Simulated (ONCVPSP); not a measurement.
# An ONCV potential for Co, from input to tests

Task: generate the file, and judge it by its errors in other configurations, its logarithmic derivatives, its ghosts and its cutoff.

Method: ONCVPSP 4.0.1.1 (patched build), PBE, scalar-relativistic.

### Step 1. Settings

Typed settings, in words:

| Property | Result |
| --- | --- |
| element | cobalt (Co, Z = 27) |
| type | optimised norm-conserving Vanderbilt (ONCV) |
| frozen core | [Ne] |
| valence charge | 17 |
| reference configuration | 3s2 3p6 3d7 4s1.75 (charge +0.25) |
| partial waves | 3s+4s: rc 1.35 bohr, ncon 3, nbas 6, qcut 9.8 1/bohr, 2 projectors; 3p: rc 0.75 bohr, ncon 4, nbas 7, qcut 11.4 1/bohr, 1 projector; 3d: rc 1.60 bohr, ncon 4, nbas 8, qcut 8.6 1/bohr, 2 projectors, debl 0.7 Ha |
| local potential | polynomial inside 0.55 bohr (lpopt 5, dvloc0 0 Ha) |
| core correction | polynomial model core, fcfact 0.7 |

An earlier all-electron run gives the scale for the radii.

All-electron outer shells of the reference configuration (PBE, scalar-relativistic, ld1.x):

| shell | level (eV) | outermost node (bohr) | outermost maximum (bohr) |
| --- | --- | --- | --- |
| 2p | -771.97 | – | 0.17 |
| 3s | -104.45 | 0.31 | 0.66 |
| 3p | -67.69 | 0.28 | 0.68 |
| 3d | -10.25 | – | 0.66 |
| 4s | -7.19 | 0.96 | 2.29 |
| 4p | -2.69 | 1.05 | 3.09 |

### Step 2. Generation

Input file Co.dat:

```
# ATOM AND REFERENCE CONFIGURATION
# atsym  z   nc   nv     iexc    psfile
  Co 27.00    3    4        4      upf
#
#   n    l    f
    1    0    2.00
    2    0    2.00
    2    1    6.00
    3    0    2.00
    3    1    6.00
    3    2    7.00
    4    0    1.75
#
# PSEUDOPOTENTIAL AND OPTIMIZATION
# lmax
    2
#
#   l,   rc,      ep,       ncon, nbas, qcut
    0    1.35    0.00    3    6    9.80
    1    0.75    0.00    4    7   11.40
    2    1.60    0.00    4    8    8.60
#
# LOCAL POTENTIAL
# lloc, lpopt,  rc(5),   dvloc0
    4    5    0.55    0.00
#
# VANDERBILT-KLEINMAN-BYLANDER PROJECTORs
# l, nproj, debl
    0    2    3.90
    1    1    1.30
    2    2    0.70
#
# MODEL CORE CHARGE
# icmod, fcfact, rcfact
    1    0.70    0.00
#
# LOG DERIVATIVE ANALYSIS
# epsh1, epsh2, depsh
   -5.00    5.00    0.04
#
# OUTPUT GRID
# rlmax, drl
    6.00    0.01
#
# TEST CONFIGURATIONS
# ncnf
    4
# nvcnf
#   n    l    f
    4
    3    0    2.00
    3    1    6.00
    3    2    7.00
    4    0    2.00
#
    4
    3    0    2.00
    3    1    6.00
    3    2    7.00
    4    0    1.00
#
    4
    3    0    2.00
    3    1    6.00
    3    2    7.00
    4    0    0.00
#
    4
    3    0    2.00
    3    1    6.00
    3    2    7.50
    4    0    1.50
#
```

Started as:

```console
$ oncvpsp.x < Co.dat > Co.out
```

The output, Co.out (without the consistency checks and plot data):

```text
ONCVPSP  (Optimized Norm-Conservinng Vanderbilt PSeudopotential)
scalar-relativistic version 4.0.1.1, modified

#   n    l    f        energy (Ha)
    1    0    2.00    -2.7911698E+02
    2    0    2.00    -3.3112023E+01
    2    1    6.00    -2.8369198E+01
    3    0    2.00    -3.8386875E+00
    3    1    6.00    -2.4876192E+00
    3    2    7.00    -3.7652952E-01
    4    0    1.75    -2.6437947E-01

Reference configufation results
  iterations    28
  all-electron total energy (Ha)   -1.39308784D+03

Begin loop to  construct optimized pseudo wave functions
and semi-local pseudopoentials for all angular momenta

Calculating optimized projector #   1

 for l=   0

    Fraction of norm inside rc  0.958590
    Optimizing pswf for qcut=   9.79 a_B^-1,  ecut=  47.91 Ha
    Residual kinetic energy error=  1.11D-06 Ha

    Energy error per electron        Cutoff
         Ha          eV             Ha
         0.01000     0.27211       19.58
         0.00100     0.02721       30.03
         0.00010     0.00272       37.12
         0.00001     0.00027       42.30

Calculating optimized projector #   2

 for l=   0

    Fraction of norm inside rc  0.048535
    Optimizing pswf for qcut=   9.79 a_B^-1,  ecut=  47.91 Ha
    Residual kinetic energy error=  2.78D-07 Ha

    Energy error per electron        Cutoff
         Ha          eV             Ha
         0.01000     0.27211        7.91
         0.00100     0.02721       24.62
         0.00010     0.00272       33.68
         0.00001     0.00027       40.18

Calculating optimized projector #   1

 for l=   1

    Fraction of norm inside rc  0.470985
    Optimizing pswf for qcut=  11.41 a_B^-1,  ecut=  65.13 Ha
    Residual kinetic energy error=  1.37D-03 Ha

    Energy error per electron        Cutoff
         Ha          eV             Ha
         0.01000     0.27211       28.28
         0.00100     0.02721       69.96
         0.00010     0.00272      223.51
         0.00001     0.00027      267.35

   Wellstate for l =  2  n =  4
     eigenvalue =   0.3235
     asymptotic potential =   0.8235
     half-point radius =  5.1531

Calculating optimized projector #   1

 for l=   2

    Fraction of norm inside rc  0.841617
    Optimizing pswf for qcut=   8.59 a_B^-1,  ecut=  36.94 Ha
    Residual kinetic energy error=  1.72D-04 Ha

    Energy error per electron        Cutoff
         Ha          eV             Ha
         0.01000     0.27211       28.77
         0.00100     0.02721       33.42
         0.00010     0.00272       45.55
         0.00001     0.00027       94.94

Calculating optimized projector #   2

 for l=   2

    Fraction of norm inside rc  0.064948
    Optimizing pswf for qcut=   8.59 a_B^-1,  ecut=  36.94 Ha
    Residual kinetic energy error=  6.95D-05 Ha

    Energy error per electron        Cutoff
         Ha          eV             Ha
         0.01000     0.27211       25.15
         0.00100     0.02721       31.42
         0.00010     0.00272       36.46
         0.00001     0.00027       60.72

Construct Vanderbilt / Kleinmman-Bylander projectors

B matrix Hermiticity error, ll=   0
   1   2    3.6479E-04

  Orthonormal projector coefficients  2.5571E+01  2.3828E+00

B matrix Hermiticity error, ll=   2
   1   2    5.4913E-05

  Orthonormal projector coefficients -9.0555E+00 -4.3019E+00

Model core correction analysis
  based on d2Exc/dn_idn_j

d2excae - all-electron derivatives

   -4.335359D-02   -4.010922D-02   -2.874760D-02   -1.768787D-03
   -4.012444D-02   -3.836399D-02   -2.817541D-02   -1.775396D-03
   -2.887729D-02   -2.833319D-02   -2.447613D-02   -1.850595D-03
   -2.039418D-03   -2.180226D-03   -2.497479D-03   -6.815792D-04

d2excps - pseudofunction derivatives with no core correction

   -5.410836D-02   -4.255154D-02   -2.665640D-02   -2.775248D-03
   -4.256826D-02   -4.080546D-02   -2.827043D-02   -2.032069D-03
   -2.678567D-02   -2.842809D-02   -2.603803D-02   -1.476897D-03
   -3.046528D-03   -2.436940D-03   -2.123636D-03   -6.883976D-04

rms 2nd derivative error    3.033222E-03

Polynomial model core charge

d2excps - pseudofunction derivatives with core correction

   -4.010615D-02   -3.870405D-02   -2.632360D-02   -1.784239D-03
   -3.871899D-02   -3.893760D-02   -2.813211D-02   -1.762445D-03
   -2.645284D-02   -2.828971D-02   -2.618735D-02   -1.444468D-03
   -2.054762D-03   -2.167294D-03   -2.091206D-03   -6.186991D-04

rms 2nd derivative error    1.365771E-03

Pseudoatom total energy -141.142585

Diagnostic tests using Vanderbilt-Kleinman-Bylander pseudopotentials
  1 or more projectors used as specified by nproj input data

   l    rcore       rmatch      e in        delta e   norm test  slope test

   0   1.3521540   1.3932083  -3.8386875   0.0000026   1.0001911   1.0001728
   0   1.3521540   1.3932083  -0.2643795   0.0000062   1.0000473   1.0000291

   1   0.7523571   0.7752003  -2.4876192  -0.0000787   1.0000001   1.0001000

   2   1.6083020   1.6571335  -0.3765295  -0.0000028   1.0001093   1.0001174
   2   1.6083020   1.6571335   0.3234705   0.0000015   1.0002093   1.0002093

 Testing for bound ghosts
   n   l    E NL Schr. Eq   E Basis Diag.   E Cutoff

   1   0       -3.838685       -3.838507     70.34
   2   0       -0.264373       -0.150716     70.34

   2   1       -2.487698       -2.471448    271.05

   3   2       -0.376532       -0.375494    133.35

 Testing for highly-localized positive-energy ghosts
       l    <radius>/rc     E Basis Diag.   E Cutoff

       0        0.610553        7.663524     70.34  WARNING - GHOST(+)

Test configuration 0

   n   l     f        eae           eps        diff
   1   0  2.0000 -279.11697724
   2   0  2.0000  -33.11202296
   2   1  6.0000  -28.36919812
   3   0  2.0000   -3.83868748   -3.83868485    2.63D-06
   3   1  6.0000   -2.48761921   -2.48769794   -7.87D-05
   3   2  7.0000   -0.37652952   -0.37653233   -2.80D-06
   4   0  1.7500   -0.26437947   -0.26437324    6.23D-06

    Total energies and differences
      AE_ref= -1.39308784D+03  AE_tst= -1.39308784D+03  dif=  0.00D+00
      PS_ref= -1.41142585D+02  PS_tst= -1.41142585D+02  dif= -3.44D-12
      PSP excitation error=  3.44D-12

Test configuration 1

   n   l     f        eae           eps        diff
   1   0  2.0000 -279.04129361
   2   0  2.0000  -33.03777093
   2   1  6.0000  -28.29482653
   3   0  2.0000   -3.76330270   -3.76309028    2.12D-04
   3   1  6.0000   -2.41210144   -2.41208991    1.15D-05
   3   2  7.0000   -0.30149814   -0.30132134    1.77D-04
   4   0  2.0000   -0.20102196   -0.20104436   -2.24D-05

    Total energies and differences
      AE_ref= -1.39308784D+03  AE_tst= -1.39314596D+03  dif= -5.81D-02
      PS_ref= -1.41142585D+02  PS_tst= -1.41200705D+02  dif= -5.81D-02
      PSP excitation error=  8.34D-06

Test configuration 2

   n   l     f        eae           eps        diff
   1   0  2.0000 -279.36759378
   2   0  2.0000  -33.35691557
   2   1  6.0000  -28.61456758
   3   0  2.0000   -4.08745788   -4.08840961   -9.52D-04
   3   1  6.0000   -2.73676600   -2.73729506   -5.29D-04
   3   2  7.0000   -0.62324404   -0.62396069   -7.17D-04
   4   0  1.0000   -0.46903058   -0.46890227    1.28D-04

    Total energies and differences
      AE_ref= -1.39308784D+03  AE_tst= -1.39281409D+03  dif=  2.74D-01
      PS_ref= -1.41142585D+02  PS_tst= -1.40868849D+02  dif=  2.74D-01
      PSP excitation error=  2.05D-05

Test configuration 3

   n   l     f        eae           eps        diff
   1   0  2.0000 -279.74961545
   2   0  2.0000  -33.72818336
   2   1  6.0000  -28.98672406
   3   0  2.0000   -4.46431717   -4.46750969   -3.19D-03
   3   1  6.0000   -3.11384592   -3.11560016   -1.75D-03
   3   2  7.0000   -0.99457889   -0.99679865   -2.22D-03

    Total energies and differences
      AE_ref= -1.39308784D+03  AE_tst= -1.39219723D+03  dif=  8.91D-01
      PS_ref= -1.41142585D+02  PS_tst= -1.40252139D+02  dif=  8.90D-01
      PSP excitation error=  1.67D-04

Test configuration 4

   n   l     f        eae           eps        diff
   1   0  2.0000 -278.94652011
   2   0  2.0000  -32.93115435
   2   1  6.0000  -28.18933915
   3   0  2.0000   -3.66790455   -3.66884226   -9.38D-04
   3   1  6.0000   -2.31946675   -2.31969101   -2.24D-04
   3   2  7.5000   -0.22212581   -0.22334360   -1.22D-03
   4   0  1.5000   -0.17973602   -0.17931284    4.23D-04

    Total energies and differences
      AE_ref= -1.39308784D+03  AE_tst= -1.39318126D+03  dif= -9.34D-02
      PS_ref= -1.41142585D+02  PS_tst= -1.41236415D+02  dif= -9.38D-02
      PSP excitation error=  4.18D-04
```

It took 4.2 s on 1 thread of Neoverse-N1, shared host.

All-electron and pseudo partial waves u(r) = r·R(r), from the program's wave files:

| r (bohr) | 3d AE | 3d PS | 3p AE | 3p PS |
| --- | --- | --- | --- | --- |
| 0.080 | 0.0488 | 0.0042 | -0.4809 | 0.0399 |
| 0.160 | 0.2156 | 0.0323 | -0.5966 | 0.1570 |
| 0.240 | 0.4268 | 0.1016 | -0.2588 | 0.3368 |
| 0.320 | 0.6202 | 0.2191 | 0.2146 | 0.5512 |
| 0.400 | 0.7696 | 0.3785 | 0.6343 | 0.7699 |
| 0.480 | 0.8713 | 0.5622 | 0.9349 | 0.9667 |
| 0.560 | 0.9296 | 0.7461 | 1.1118 | 1.1130 |
| 0.640 | 0.9527 | 0.9053 | 1.1862 | 1.1855 |
| 0.720 | 0.9498 | 1.0204 | 1.1861 | 1.1861 |
| 0.800 | 0.9289 | 1.0810 | 1.1367 | 1.1367 |
| 0.880 | 0.8964 | 1.0868 | 1.0580 | 1.0581 |
| 0.960 | 0.8568 | 1.0464 | 0.9644 | 0.9644 |
| 1.040 | 0.8135 | 0.9738 | 0.8656 | 0.8656 |
| 1.120 | 0.7686 | 0.8852 | 0.7679 | 0.7679 |
| 1.200 | 0.7236 | 0.7957 | 0.6751 | 0.6751 |
| 1.280 | 0.6796 | 0.7158 | 0.5894 | 0.5894 |
| 1.360 | 0.6370 | 0.6506 | 0.5116 | 0.5116 |
| 1.440 | 0.5964 | 0.5996 | 0.4421 | 0.4421 |
| 1.520 | 0.5579 | 0.5581 | 0.3807 | 0.3807 |
| 1.600 | 0.5216 | 0.5216 | 0.3268 | 0.3268 |
| 1.680 | 0.4875 | 0.4874 | 0.2797 | 0.2797 |
| 1.760 | 0.4555 | 0.4554 | 0.2390 | 0.2390 |
| 1.840 | 0.4255 | 0.4255 | 0.2038 | 0.2038 |
| 1.920 | 0.3976 | 0.3975 | 0.1736 | 0.1736 |
| 2.000 | 0.3715 | 0.3714 | 0.1476 | 0.1476 |
| 2.080 | 0.3471 | 0.3470 | 0.1254 | 0.1254 |

Densities times 4π (e/bohr³); a dash where the program caps the true core:

| r (bohr) | pseudo valence | true core | model core |
| --- | --- | --- | --- |
| 0.080 | 14.99 | – | 570.1 |
| 0.240 | 25.83 | 497.8 | 320.8 |
| 0.400 | 39.5 | 45.61 | 45.59 |
| 0.560 | 44.39 | 3.326 | 3.326 |
| 0.720 | 35.55 | 0.2295 | 0.2295 |
| 0.880 | 22.1 | 0.01566 | 0.01566 |
| 1.040 | 11.57 | 0.001082 | 0.001082 |
| 1.200 | 5.569 | 7.613e-05 | 7.613e-05 |
| 1.360 | 2.783 | 5.426e-06 | 5.426e-06 |
| 1.520 | 1.566 | 3.721e-07 | 3.721e-07 |
| 1.680 | 0.9698 | 0 | 0 |
| 1.840 | 0.6437 | 0 | 0 |
| 2.000 | 0.4518 | 0 | 0 |

### Step 3. The configuration tests of the same run

The tests as a table, with energies relative to 3s2 3p6 3d7 4s1.75.

| valence configuration | charge | ΔE all-electron (eV) | error AE − PS (meV) |
| --- | --- | --- | --- |
| 3s2 3p6 3d7 4s2 | 0 | -1.581 | +0.2 |
| 3s2 3p6 3d7 4s1 | +1 | 7.449 | +0.6 |
| 3s2 3p6 3d7 4s0 | +2 | 24.235 | +4.5 |
| 3s2 3p6 3d7.5 4s1.5 | 0 | -2.542 | +11 |

### Step 4. Scattering by logarithmic derivatives

Taken from the files of the generation run. The phase is arctan(r·R′/R) of the radial function R, unwrapped, with energies in Ha. A pole is an energy at which the radial function vanishes at the test radius. The pseudo phase is shifted by a multiple of π to meet the all-electron one at the reference energy. Levels narrower than the energy grid can be missing from the poles. The last column is the largest difference on the grid between −0.5 and +0.5 Ha.

| channel | radius (bohr) | reference (Ha) | poles AE | poles PS | window around the reference with phases within 0.05 rad (Ha) | largest difference near zero (rad) |
| --- | --- | --- | --- | --- | --- | --- |
| s | 1.37 | -0.26 | -3.37 | -3.37 | the whole range | 0.000 |
| p | 0.76 | -2.49 | none | none | the whole range | 0.004 |
| d | 1.63 | -0.38 | 0.04 | 0.04, 4.93 | below 1.9 | 0.000 |

Phases (rad) along the scan:

| E (Ha) | p AE | p PS | d AE | d PS |
| --- | --- | --- | --- | --- |
| -4.96 | -0.287 | -0.296 | 1.329 | 1.328 |
| -4.48 | -0.451 | -0.457 | 1.313 | 1.312 |
| -4.00 | -0.601 | -0.604 | 1.293 | 1.292 |
| -3.52 | -0.732 | -0.734 | 1.269 | 1.268 |
| -3.04 | -0.846 | -0.846 | 1.236 | 1.235 |
| -2.56 | -0.943 | -0.943 | 1.191 | 1.190 |
| -2.08 | -1.024 | -1.025 | 1.121 | 1.120 |
| -1.60 | -1.094 | -1.095 | 0.993 | 0.992 |
| -1.12 | -1.154 | -1.155 | 0.666 | 0.664 |
| -0.64 | -1.205 | -1.207 | -0.534 | -0.535 |
| -0.16 | -1.249 | -1.252 | -1.429 | -1.429 |
| 0.32 | -1.288 | -1.292 | -1.711 | -1.711 |
| 0.80 | -1.322 | -1.328 | -1.904 | -1.904 |
| 1.28 | -1.353 | -1.359 | -2.146 | -2.150 |
| 1.76 | -1.380 | -1.388 | -2.599 | -2.628 |
| 2.24 | -1.405 | -1.414 | -3.394 | -3.477 |
| 2.72 | -1.428 | -1.439 | -4.003 | -4.081 |
| 3.20 | -1.448 | -1.461 | -4.287 | -4.354 |
| 3.68 | -1.467 | -1.482 | -4.434 | -4.499 |
| 4.16 | -1.485 | -1.502 | -4.523 | -4.594 |
| 4.64 | -1.502 | -1.521 | -4.585 | -4.669 |

### Step 5. Convergence and ghost test

From the same output: the cutoffs (Ha) at which the residual kinetic energy of the hardest occupied pseudo-wave falls to 1 and 0.1 mHa per electron are 70 Ha and 224 Ha.

The program's own ghost test: no bound ghost flagged; GHOST(+) flagged for s at 208.5 eV.

Cutoff (Ha) at which the first wave of each channel reaches a given error (Ha per electron):

| error | s | p | d |
| --- | --- | --- | --- |
| 1.0e-02 | 19.6 | 28.3 | 28.8 |
| 3.2e-03 | 25.6 | 54.5 | 31.3 |
| 1.0e-03 | 30.0 | 70.0 | 33.4 |
| 3.2e-04 | 33.7 | 140.1 | 35.6 |
| 1.0e-04 | 37.1 | 223.5 | 45.5 |
| 3.2e-05 | 39.8 | 248.4 | 84.7 |
| 1.0e-05 | 42.3 | 267.4 | 94.9 |

### Step 6. Summary of results

| quantity | value |
| --- | --- |
| cutoffs for 1 and 0.1 mHa per electron, occupied waves | 70 Ha and 224 Ha |
| bound ghosts | none found |
| GHOST(+) flags | s at 209 eV |
| largest test error (AE − PS) | +11 meV, for 3s2 3p6 3d7.5 4s1.5 |
| largest phase difference near zero energy, channels read | 0.004 rad |
| rms error of d²Exc/dn², without and with the model core | 3.03 and 1.37 mHa |

**Reading.** The worst unpolarised test, 3s2 3p6 3d7.5 4s1.5, is off by 11 meV on 2.5 eV; by total energies transferability rates as good. It counts as very hard, with 70 Ha needed at the looser tolerance. The tighter tolerance needs 224 Ha, and converged work needs a cutoff nearer that. At the looser tolerance the 3p wave is the slowest; 3d needs 33 Ha. It is free of bound ghosts as far as tested. Near zero energy the phases of the channels with partial waves agree within 0.004 rad. The program also flags highly localised states, GHOST(+) (s). These are tests on the free atom; a crystal test is still owed.
